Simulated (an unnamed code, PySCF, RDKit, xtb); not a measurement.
# [MgSiHO3]+: a search for the lowest isomer

Given the formula [MgSiHO3]+ (charge +1) and nothing else, which arrangement of the atoms is the most stable in the gas at 600 K, and what are its properties?

The funnel: GFN2-xTB relaxations, single points with a density functional, relaxations at PBE0-D3(BJ)/def2-SVP, harmonic vibrations, and a last energy at a higher level. All values are calculated.

7 further runs of the same task are left out: 7 set aside as unsound or not needed.

### 1 Candidates

A program enumerates the bonding patterns with one Lewis structure each (two rings at most, one unusual centre or charged pair), with their diastereomers. O–O, O–halogen and N–halogen bonds and N–N–N chains are not drawn. That gives 5 candidates.

| label | SMILES | spin |
| --- | --- | --- |
| c012 | O=[Si]1[O][Mg][OH+]1 | singlet |
| c063 | [OH][Mg-]1[O][Si+]=[O+]1 | singlet |
| c095 | O=[Si+][O][Mg][OH] | singlet |
| c331 | [O]1[Mg-]2[O][Si+]1[OH+]2 | singlet |
| c448 | O[Si+]1[O][Mg][O]1 | singlet |

Candidates are built by distance geometry, with a force field where one applies, in up to four conformers (letters a to d). 16 starts with atoms placed at random are added, to find patterns that the rules miss.

### 2 Cheap relaxation of all starts

All 21 starts are relaxed the same way. One of them, c400 (atoms placed at random), in full:

start.xyz

```xyz
6
c400
Mg     0.418010    -0.958150    -0.404420
O     -1.606570    -0.725060    -0.697600
O      0.259500    -0.941350     1.640370
O     -0.435400     1.812380    -0.845550
Si    -1.359820     1.186890     0.830340
H      0.198540    -0.135240    -2.133660
```

Started as:

```bash
xtb start.xyz --gfn 2 --opt --chrg 1
```

The program printed (excerpt; [...] marks lines left out):

```text
* xtb version 6.7.1
[...]
          :  # basis functions                  33          :
[...]
          :  # electrons                        24          :
[...]
          :  Hamiltonian                  GFN2-xTB          :
[...]
          :  net charge                          1          :
          :  unpaired electrons                  0          :
[...]
   *** convergence criteria satisfied after 35 iterations ***
[...]
   *** GEOMETRY OPTIMIZATION CONVERGED AFTER 32 ITERATIONS ***
[...]
   *** convergence criteria satisfied after 3 iterations ***
[...]
         ::                     SUMMARY                     ::
         :::::::::::::::::::::::::::::::::::::::::::::::::::::
         :: total energy             -14.662995713621 Eh    ::
         :: gradient norm              0.000584150976 Eh/a0 ::
         :: HOMO-LUMO gap              1.608612399811 eV    ::
         ::.................................................::
         :: SCC energy               -14.747500862241 Eh    ::
         :: -> isotropic ES            0.215767692767 Eh    ::
         :: -> anisotropic ES          0.005432657433 Eh    ::
         :: -> anisotropic XC         -0.015830603138 Eh    ::
         :: -> dispersion             -0.003243431238 Eh    ::
         :: repulsion energy           0.084505148620 Eh    ::
         :: add. restraining           0.000000000000 Eh    ::
         :: total charge               1.000000000000 e     ::
         :::::::::::::::::::::::::::::::::::::::::::::::::::::
[...]
        12        2.0000           -0.6802654             -18.5110 (HOMO)
        13                         -0.6211500             -16.9024 (LUMO)
[...]
     #   Z          covCN         q      C6AA      α(0)
     1  12 Mg       2.238     0.664   101.076    23.440
     2   8 O        2.261    -0.355    19.951     6.033
     3   8 O        1.469    -0.218    17.786     5.685
     4   8 O        0.771    -0.133    17.042     5.533
     5  14 Si       3.155     0.652   142.943    25.460
     6   1 H        0.804     0.391     0.502     1.113
[...]
     #   Z sym  total        # sym  WBO       # sym  WBO       # sym  WBO
 ---------------------------------------------------------------------------
     1  12 Mg   1.909 --     3 O    1.019     2 O    0.636     5 Si   0.128
                             4 O    0.106
     2   8 O    2.461 --     5 Si   0.823     6 H    0.809     1 Mg   0.636
                             3 O    0.125
     3   8 O    2.537 --     5 Si   1.283     1 Mg   1.019     2 O    0.125
     4   8 O    2.495 --     5 Si   2.227     1 Mg   0.106
     5  14 Si   4.463 --     4 O    2.227     3 O    1.283     2 O    0.823
                             1 Mg   0.128
     6   1 H    0.848 --     2 O    0.809
 ---------------------------------------------------------------------------
[...]
molecular dipole:
                 x           y           z       tot (Debye)
 q only:       -0.290      -1.545      -0.713
   full:        0.244      -3.147      -0.790       8.269
molecular quadrupole (traceless):
[...]
          | TOTAL ENERGY              -14.662995713621 Eh   |
          | GRADIENT NORM               0.000584150976 Eh/α |
          | HOMO-LUMO GAP               1.608612399811 eV   |
           -------------------------------------------------
[...]
```

### 3 The minima found

21 of the 21 relaxations converged; 7 ended on a minimum already found. 14 distinct structures remain:

| label | start | SMILES after | spin | energy (kcal/mol) | note |
| --- | --- | --- | --- | --- | --- |
| c063a | drawn | [O][Si][O][Mg][OH] ‡ | singlet | 0.0 | bonds changed |
| c331a | drawn | [OH][Si]1[O][Mg][O]1 ‡ | singlet | 0.8 | bonds changed |
| c400 | random and drawn | [O][Si]1[O][Mg][OH]1 ‡ | singlet | 1.6 |  |
| c492 | random | [O][Si]1[O]2[MgH][O]21 ‡ | singlet | 52.3 |  |
| c338 | random | [O]1[O][Si][OH][Mg]1 ‡ | singlet | 61.5 |  |
| c964 | random | [O]1[OH][Mg][O][Si]1 ‡ | singlet | 62.0 |  |
| c003 | random | [Si][O][Mg]1[O][OH]1 ‡ | singlet | 62.2 |  |
| c211 | random | [O]1[O][SiH][O][Mg]1 ‡ | singlet | 62.3 |  |
| c125 | random | [OH][Mg]1[O]2[Si][O]21 ‡ | singlet | 66.3 |  |
| c764 | random | [Si]1[O]2[O]3[O]1[MgH]23 ‡ | singlet | 104.1 |  |
| c395 | random | [O][O][MgH][O][Si] ‡ | singlet | 116.7 |  |
| c922 | random | [Si][O][MgH]1[O][O]1 ‡ | singlet | 118.7 |  |
| c342 | random | [Si][O][MgH]1[O][O]1 ‡ | singlet | 118.7 |  |
| c311 | random | [O]1[Mg][SiH]2[O][O]12 ‡ | singlet | 138.6 |  |

‡ marks the bonded skeleton alone, with all bonds drawn single: no Lewis structure was assigned that passes a check against the bond lengths.

### 4 Second filter: single points

A choice of the minima (the low ones first, few conformers of a pattern, up to a cap) and the lowest that fell apart get a single point at r2SCAN-D4/def2-SVP on the tight-binding geometry, and one at HF/STO-3G for comparison. The lowest singlets are also tried as triplets at the same geometry (label ending in t). The first, c063a:

input.yaml

```yaml
basis:
  gaussian: {orbitals: def2-SVP}
crystal:
  periodic: [false, false, false]
  atoms:
    - {symbol: Mg, position_ang: [1.942988, 1.078268, 2.159709]}
    - {symbol: O, position_ang: [0.240949, 1.196371, 1.938518]}
    - {symbol: O, position_ang: [3.591959, -2.067655, -1.305825]}
    - {symbol: O, position_ang: [2.708641, -0.152654, 0.828152]}
    - {symbol: Si, position_ang: [3.135884, -1.121229, -0.255791]}
    - {symbol: H, position_ang: [-0.364737, 1.735663, 2.460100]}
total_charge: 1
hamiltonian: {xc: {name: r2SCAN}, dispersion: d4}
scf: {lower_state_search: "off"}
```

Started as:

```bash
dft run input.yaml --threads 1 --pin off --max-ram 2610MiB --events-out events.jsonl --progress --plain --runs-dir runs
```

The program printed (excerpt; [...] marks lines left out):

```text
Warning: RAYON_NUM_THREADS=1 ignored (pool sized by the plan → 1); use --threads N
Functional definition: r2SCAN
  name "r2SCAN"
[...]
862 factors; their error is unknown
[...]
mean field -19460.22824693 eV, -715.1501974582 hartree, gradient 2.0e-6 eV, S^2 0.000000; 0 other end points of the search recorded, 0 dependent functions left out
reference -19460.22826156 eV, -715.1501979960 hartree; 25, 25 occupied and 58, 58 virtual orbitals, 862 factors
Total energy: -19460.25430941 eV, -715.1511552367 hartree
Checks for a lower state left out: stability, starts, cluster_reference, orbital_swaps, neighbouring_geometries, increment
```

Run time: 4.8 s. Hardware: 1 thread of AMD EPYC (Zen 3), shared host.

Relative energies in kcal/mol, each column from its lowest structure that stays in one piece:

| label | SMILES | spin | GFN2-xTB | HF/STO-3G | r2SCAN-D4/def2-SVP |
| --- | --- | --- | --- | --- | --- |
| c331a | [OH][Si]1[O][Mg][O]1 ‡ | singlet | 0.8 | 0.0 | 0.0 |
| c400 | [O][Si]1[O][Mg][OH]1 ‡ | singlet | 1.6 | 15.7 | 21.2 |
| c063a | [O][Si][O][Mg][OH] ‡ | singlet | 0.0 | 70.8 | 60.2 |
| c331at | [OH][Si]1[O][Mg][O]1 ‡ | triplet | – | – | 88.4 |
| c400t | [O][Si]1[O][Mg][OH]1 ‡ | triplet | – | – | 103.7 |
| c063at | [O][Si][O][Mg][OH] ‡ | triplet | – | – | 137.2 |
| c492 | [O][Si]1[O]2[MgH][O]21 ‡ | singlet | 52.3 | 105.9 | 163.2 |

‡ marks the bonded skeleton alone, with all bonds drawn single: no Lewis structure was assigned that passes a check against the bond lengths.

### 5 Refinement at PBE0-D3(BJ)/def2-SVP

3 candidates are relaxed at PBE0-D3(BJ)/def2-SVP (chosen among the lowest in one piece). The first, c331a:

input.yaml

```yaml
crystal:
  periodic: [false, false, false]
  atoms:
    - {symbol: Mg, position_ang: [1.272764, -0.742873, -1.135548]}
    - {symbol: O, position_ang: [0.675522, 0.473108, 0.230916]}
    - {symbol: O, position_ang: [2.728285, -0.939571, 0.125896]}
    - {symbol: O, position_ang: [2.486011, 0.615094, 2.443697]}
    - {symbol: Si, position_ang: [1.987107, 0.107954, 1.055252]}
    - {symbol: H, position_ang: [2.093024, 1.246022, 3.065389]}
basis:
  gaussian:
    orbitals: def2-SVP
relax:
  f_tol: 0.003
hamiltonian:
  xc: {name: PBE0}
  dispersion: d3bj
total_charge: 1
magnetization:
  spin_polarized: false
scf:
  lower_state_search: "off"
```

Started as:

```bash
dft run input.yaml --threads 1 --pin off --max-ram 2610MiB --events-out events.jsonl --progress --plain --runs-dir runs
```

The program printed (excerpt; [...] marks lines left out):

```text
Warning: RAYON_NUM_THREADS=1 ignored (pool sized by the plan → 1); use --threads N
[...]
Functional definition: PBE0
  name "PBE0"
[...]
796 factors; integrals over basis functions are off by at most 2.6e-4 eV
[...]
mean field -19454.33065877 eV, -714.9334650909 hartree, gradient 2.7e-6 eV, S^2 0.000000; 0 other end points of the search recorded, 0 dependent functions left out
[...]
reference -19454.33069429 eV, -714.9334663963 hartree; 25, 25 occupied and 58, 58 virtual orbitals, 796 factors
relax step   1: F+E_penalty+E_count = -19454.43969637 eV  Δ(F+E_penalty+E_count) = +0.000e0 eV  max|allowed force component| = 1.098e0 eV/Å  Δτ_max = 0.0000 Å  (15 SCF iters, accepted)
[...]
relax step   7: F+E_penalty+E_count = -19454.47043297 eV  Δ(F+E_penalty+E_count) = -2.042e-5 eV  max|allowed force component| = 3.315e-3 eV/Å  Δτ_max = 0.0017 Å  (15 SCF iters, accepted)
[...]
relax step   8: F+E_penalty+E_count = -19454.47043375 eV  Δ(F+E_penalty+E_count) = -7.798e-7 eV  max|allowed force component| = 1.566e-4 eV/Å  Δτ_max = 0.0003 Å  (13 SCF iters, accepted)
Total energy: -19454.47046902 eV, -714.9386030227 hartree
Atom 0 at     1.268337    -0.736599    -1.131237 Å, force    -0.000127     0.000036    -0.000103 eV/Å
Atom 1 at     0.666901     0.493323     0.255768 Å, force    -0.000072    -0.000009     0.000000 eV/Å
Atom 2 at     2.742848    -0.953082     0.119104 Å, force     0.000114    -0.000056     0.000104 eV/Å
Atom 3 at     2.516494     0.607841     2.465657 Å, force    -0.000087    -0.000024    -0.000026 eV/Å
Atom 4 at     1.995150     0.100455     1.053323 Å, force     0.000157     0.000069     0.000065 eV/Å
Atom 5 at     2.052982     1.247796     3.022987 Å, force     0.000016    -0.000016    -0.000040 eV/Å
Dipole moment:    -0.672234    -0.315659    -1.258512 e Å
Checks for a lower state left out: stability, starts, cluster_reference, orbital_swaps, neighbouring_geometries, increment
```

It took 44 s on 1 thread of AMD EPYC (Zen 3), shared host; peak memory 0.15 GiB.

Energy change by step (eV): 0.0000, -0.0176, -0.0258, -0.0273, -0.0307, -0.0307, -0.0307, -0.0307.

After the run. Bond lengths: Mg1–O2 1.949 Å, Mg1–O3 1.945 Å, O2–Si5 1.598 Å, O3–Si5 1.594 Å, O4–Si5 1.589 Å, O4–H6 0.967 Å. Some angles: Mg1–O2–Si5 86.8°, O2–Mg1–O3 81.2°, Mg1–O3–Si5 87.0°, O2–Si5–O3 105.1°, O2–Si5–O4 129.6°.

### 6 Ranking at PBE0-D3(BJ)/def2-SVP

| label | spin | r2SCAN-D4/def2-SVP (kcal/mol) | PBE0-D3(BJ)/def2-SVP, relaxed (kcal/mol) | time |
| --- | --- | --- | --- | --- |
| c331a | singlet | 0.0 | 0.0 | 44 s |
| c400 | singlet | 21.2 | 20.9 | 41 s |
| c063a | singlet | 60.2 | 52.3 | 71 s |

c331a: Bond lengths: Mg1–O2 1.949 Å, Mg1–O3 1.945 Å, O2–Si5 1.598 Å, O3–Si5 1.594 Å, O4–Si5 1.589 Å, O4–H6 0.967 Å. Some angles: Mg1–O2–Si5 86.8°, O2–Mg1–O3 81.2°, Mg1–O3–Si5 87.0°, O2–Si5–O3 105.1°, O2–Si5–O4 129.6°.

c400: Bond lengths: Mg1–O2 1.960 Å, Mg1–O3 1.871 Å, O2–Si5 1.783 Å, O3–Si5 1.603 Å, O4–Si5 1.512 Å, O2–H6 0.971 Å. Some angles: Mg1–O2–Si5 90.0°, O2–Mg1–O3 79.0°, Mg1–O3–Si5 99.1°, O2–Si5–O3 91.9°, O2–Si5–O4 120.1°.

c063a: Bond lengths: Mg1–O2 1.726 Å, Mg1–O4 1.922 Å, O3–Si5 1.505 Å, O4–Si5 1.538 Å, O2–H6 0.954 Å. Angles: O2–Mg1–O4 180.0°, Mg1–O4–Si5 180.0°, O3–Si5–O4 180.0°, Mg1–O2–H6 179.9°.

### 7 Are they minima? Harmonic frequencies

The lowest few in one piece go on as finalists. Harmonic vibrations at PBE0-D3(BJ)/def2-SVP test each finalist and give the zero-point energy and the thermal terms. The first, c331a:

input.yaml

```yaml
basis:
  gaussian:
    orbitals: def2-SVP
crystal:
  periodic: [false, false, false]
  atoms:
    - {symbol: Mg, position_ang: [1.268337, -0.736599, -1.131237]}
    - {symbol: O, position_ang: [0.666901, 0.493323, 0.255768]}
    - {symbol: O, position_ang: [2.742848, -0.953082, 0.119104]}
    - {symbol: O, position_ang: [2.516494, 0.607841, 2.465657]}
    - {symbol: Si, position_ang: [1.995150, 0.100455, 1.053323]}
    - {symbol: H, position_ang: [2.052982, 1.247796, 3.022987]}
total_charge: 1
magnetization:
  spin_polarized: false
  initial_magnetization: 0
hamiltonian:
  xc: pbe0
  dispersion: d3bj
scf:
  lower_state_search: "off"
phonons: {}
```

Started as:

```bash
dft run input.yaml --threads 1 --pin off --max-ram 2610MiB --events-out events.jsonl --progress --plain --runs-dir runs
```

The program printed (excerpt; [...] marks lines left out):

```text
Warning: RAYON_NUM_THREADS=1 ignored (pool sized by the plan → 1); use --threads N
Functional definition: PBE0
  name "PBE0"
[...]
794 factors; integrals over basis functions are off by at most 2.5e-4 eV
[...]
mean field -19454.36139689 eV, -714.9345946958 hartree, gradient 2.5e-6 eV, S^2 0.000000; 0 other end points of the search recorded, 0 dependent functions left out
[...]
reference -19454.36143215 eV, -714.9345959918 hartree; 25, 25 occupied and 58, 58 virtual orbitals, 794 factors
[...]
794 factors; integrals over basis functions are off by at most 2.5e-4 eV
mean field -19454.36136988 eV, -714.9345937034 hartree, gradient 2.8e-6 eV, S^2 0.000000; 0 other end points of the search recorded, 0 dependent functions left out
[...]
reference -19454.36140514 eV, -714.9345949992 hartree; 25, 25 occupied and 58, 58 virtual orbitals, 794 factors
[...]
794 factors; integrals over basis functions are off by at most 2.5e-4 eV
[...]
reference -19454.36136266 eV, -714.9345934381 hartree; 25, 25 occupied and 58, 58 virtual orbitals, 794 factors
Total energy: -19454.47046714 eV, -714.9386029538 hartree
Atom 0 at     1.268337    -0.736599    -1.131237 Å, force    -0.000127     0.000038    -0.000102 eV/Å
Atom 1 at     0.666901     0.493323     0.255768 Å, force    -0.000088    -0.000008    -0.000010 eV/Å
Atom 2 at     2.742848    -0.953082     0.119104 Å, force     0.000120    -0.000071     0.000090 eV/Å
Atom 3 at     2.516494     0.607841     2.465657 Å, force    -0.000095    -0.000020    -0.000028 eV/Å
Atom 4 at     1.995150     0.100455     1.053323 Å, force     0.000173     0.000083     0.000098 eV/Å
Atom 5 at     2.052982     1.247796     3.022987 Å, force     0.000018    -0.000022    -0.000048 eV/Å
Dipole moment:    -0.672235    -0.315659    -1.258513 e Å
Vibrations: 161.22 247.22 401.65 412.76 464.73 501.34 615.68 689.98 869.45 1050.06 1191.24 3879.57 cm⁻¹, zero-point energy 0.649981 eV
Checks for a lower state left out: stability, starts, cluster_reference, orbital_swaps, neighbouring_geometries, increment
```

It took 2.8 min on 1 thread of AMD EPYC (Zen 3), shared host; peak memory 0.15 GiB.

### 8 Thermal terms of the finalists

At 600 K and 1 atm, ideal gas, rigid rotor and harmonic oscillator:

| label | SMILES | spin | point group | lowest mode (cm⁻¹) | zero-point (kcal/mol) | G − E (kcal/mol) |
| --- | --- | --- | --- | --- | --- | --- |
| c331a | [OH][Si]1[O][Mg][O]1 ‡ | singlet | Cs | 161 | 15.0 | -28.3 |
| c400 | [O][Si]1[O][Mg][OH]1 ‡ | singlet | Cs | 147 | 15.2 | -28.2 |
| c063a | [O][Si][O][Mg][OH] ‡ | singlet | C∞v | 47 | 13.3 | -33.9 |

‡ marks the bonded skeleton alone, with all bonds drawn single: no Lewis structure was assigned that passes a check against the bond lengths.

### 9 Last filter: a higher level

Single points at CCSD(T)/def2-SVP + MP2/def2-TZVPP - MP2/def2-SVP on the refined geometries decide the order.

c331a, CCSD(T)/def2-SVP:

Changes to input.yaml since step 7:

```diff
@@ -1,4 +1 @@
-basis:
-  gaussian:
-    orbitals: def2-SVP
 crystal:
@@ -12,11 +9,8 @@
     - {symbol: H, position_ang: [2.052982, 1.247796, 3.022987]}
+basis:
+  gaussian:
+    orbitals: def2-SVP
 total_charge: 1
-magnetization:
-  spin_polarized: false
-  initial_magnetization: 0
-hamiltonian:
-  xc: pbe0
-  dispersion: d3bj
-scf:
-  lower_state_search: "off"
-phonons: {}
+correlation:
+  method: ccsd_t
+  frozen_orbitals: {H: 0, Mg: 1, O: 1, Si: 5}
```

Started as:

```bash
dft run input.yaml --threads 1 --pin off --max-ram 2610MiB --events-out events.jsonl --progress --plain --runs-dir runs
```

The program printed (excerpt; [...] marks lines left out):

```text
Warning: RAYON_NUM_THREADS=1 ignored (pool sized by the plan → 1); use --threads N
Functional definition: HF
  name "HF"
[...]
749 factors; integrals over basis functions are off by at most 4.5e-4 eV
[...]
mean field -19409.59168817 eV, -713.2893382465 hartree, gradient 1.6e-6 eV, S^2 0.000000; 0 other end points of the search recorded, 0 dependent functions left out
9 core orbitals not correlated: weight in the atoms' cores, before any rotation towards them, 1.000 or more for the frozen orbitals, at most 0.000 for the correlated occupied ones
reference -19409.59168817 eV, -713.2893382465 hartree; 16, 16 occupied and 58, 58 virtual orbitals, 749 factors
second order -17.98901649 eV of doubles, -0.00000000 eV of singles
cycle   1  -17.51948578 eV  change    4.7e-1 eV  update   1.2e-1
[...]
cycle   9  -18.11158535 eV  change    2.0e-5 eV  update   3.8e-5
perturbative correction -0.48296158 eV, -0.0177485108 hartree
Total energy: -19428.18623510 eV, -713.9726752424 hartree
```

Wall time 16 s (1 thread of AMD EPYC (Zen 3), shared host); peak memory 0.27 GiB.

### 10 c331a at MP2/def2-TZVPP

Changes to input.yaml since step 9:

```diff
@@ -11,6 +11,6 @@
   gaussian:
-    orbitals: def2-SVP
+    orbitals: def2-TZVPP
+correlation:
+  method: mp2
+  frozen_orbitals: {H: 0, Mg: 1, O: 1, Si: 5}
 total_charge: 1
-correlation:
-  method: ccsd_t
-  frozen_orbitals: {H: 0, Mg: 1, O: 1, Si: 5}
```

Started as:

```bash
dft run input.yaml --threads 1 --pin off --max-ram 2610MiB --events-out events.jsonl --progress --plain --runs-dir runs
```

The program printed:

```text
Warning: RAYON_NUM_THREADS=1 ignored (pool sized by the plan → 1); use --threads N
Functional definition: HF
  name "HF"
  exchange = exact_x
  correlation = 0
1211 factors; integrals over basis functions are off by at most 8.0e-4 eV
mean field evaluation 1: about -19411.0730 eV, gradient 8.5e1 eV
mean field evaluation 2: about -19411.3309 eV, gradient 8.5e1 eV
mean field evaluation 4: about -19422.6565 eV, gradient 3.7e0 eV
mean field evaluation 8: about -19422.7643 eV, gradient 4.9e-1 eV
mean field evaluation 16: about -19422.7656 eV, gradient 2.5e-6 eV
mean field -19422.76559339 eV, -713.7734703336 hartree, gradient 2.5e-6 eV, S^2 0.000000; 0 other end points of the search recorded, 0 dependent functions left out
9 core orbitals not correlated: weight in the atoms' cores, before any rotation towards them, 1.000 or more for the frozen orbitals, at most 0.000 for the correlated occupied ones
reference -19422.76559339 eV, -713.7734703336 hartree; 16, 16 occupied and 156, 156 virtual orbitals, 1211 factors
second order -26.99461840 eV of doubles, -0.00000000 eV of singles
Total energy: -19449.76021179 eV, -714.7655042623 hartree
```

Wall time 13 s (1 thread of AMD EPYC (Zen 3), shared host); peak memory 0.35 GiB.

### 11 c400 at CCSD(T)/def2-SVP

input.yaml

```yaml
crystal:
  periodic: [false, false, false]
  atoms:
    - {symbol: Mg, position_ang: [0.319884, -1.700419, 0.267945]}
    - {symbol: O, position_ang: [-0.447193, -0.500327, -1.078896]}
    - {symbol: O, position_ang: [0.051207, -0.150852, 1.281035]}
    - {symbol: O, position_ang: [-1.136995, 2.142042, -0.234305]}
    - {symbol: Si, position_ang: [-0.571887, 0.791223, 0.144023]}
    - {symbol: H, position_ang: [-0.740756, -0.342195, -1.990321]}
basis:
  gaussian:
    orbitals: def2-SVP
total_charge: 1
correlation:
  method: ccsd_t
  frozen_orbitals: {H: 0, Mg: 1, O: 1, Si: 5}
```

Started as:

```bash
dft run input.yaml --threads 1 --pin off --max-ram 2610MiB --events-out events.jsonl --progress --plain --runs-dir runs
```

The program printed (excerpt; [...] marks lines left out):

```text
Warning: RAYON_NUM_THREADS=1 ignored (pool sized by the plan → 1); use --threads N
Functional definition: HF
  name "HF"
[...]
750 factors; integrals over basis functions are off by at most 8.2e-4 eV
[...]
mean field -19408.51799863 eV, -713.2498808838 hartree, gradient 1.6e-6 eV, S^2 0.000000; 0 other end points of the search recorded, 0 dependent functions left out
9 core orbitals not correlated: weight in the atoms' cores, before any rotation towards them, 1.000 or more for the frozen orbitals, at most 0.000 for the correlated occupied ones
reference -19408.51799863 eV, -713.2498808838 hartree; 16, 16 occupied and 58, 58 virtual orbitals, 750 factors
second order -18.26377505 eV of doubles, -0.00000000 eV of singles
cycle   1  -17.66160490 eV  change    6.0e-1 eV  update   1.4e-1
[...]
cycle  11  -18.33468597 eV  change   -1.3e-5 eV  update   3.0e-5
perturbative correction -0.52372139 eV, -0.0192464059 hartree
Total energy: -19427.37640599 eV, -713.9429145714 hartree
```

Run time: 20 s. Hardware: 1 thread of AMD EPYC (Zen 3), shared host; peak memory 0.27 GiB.

(Part 1 of 2 ends here.)
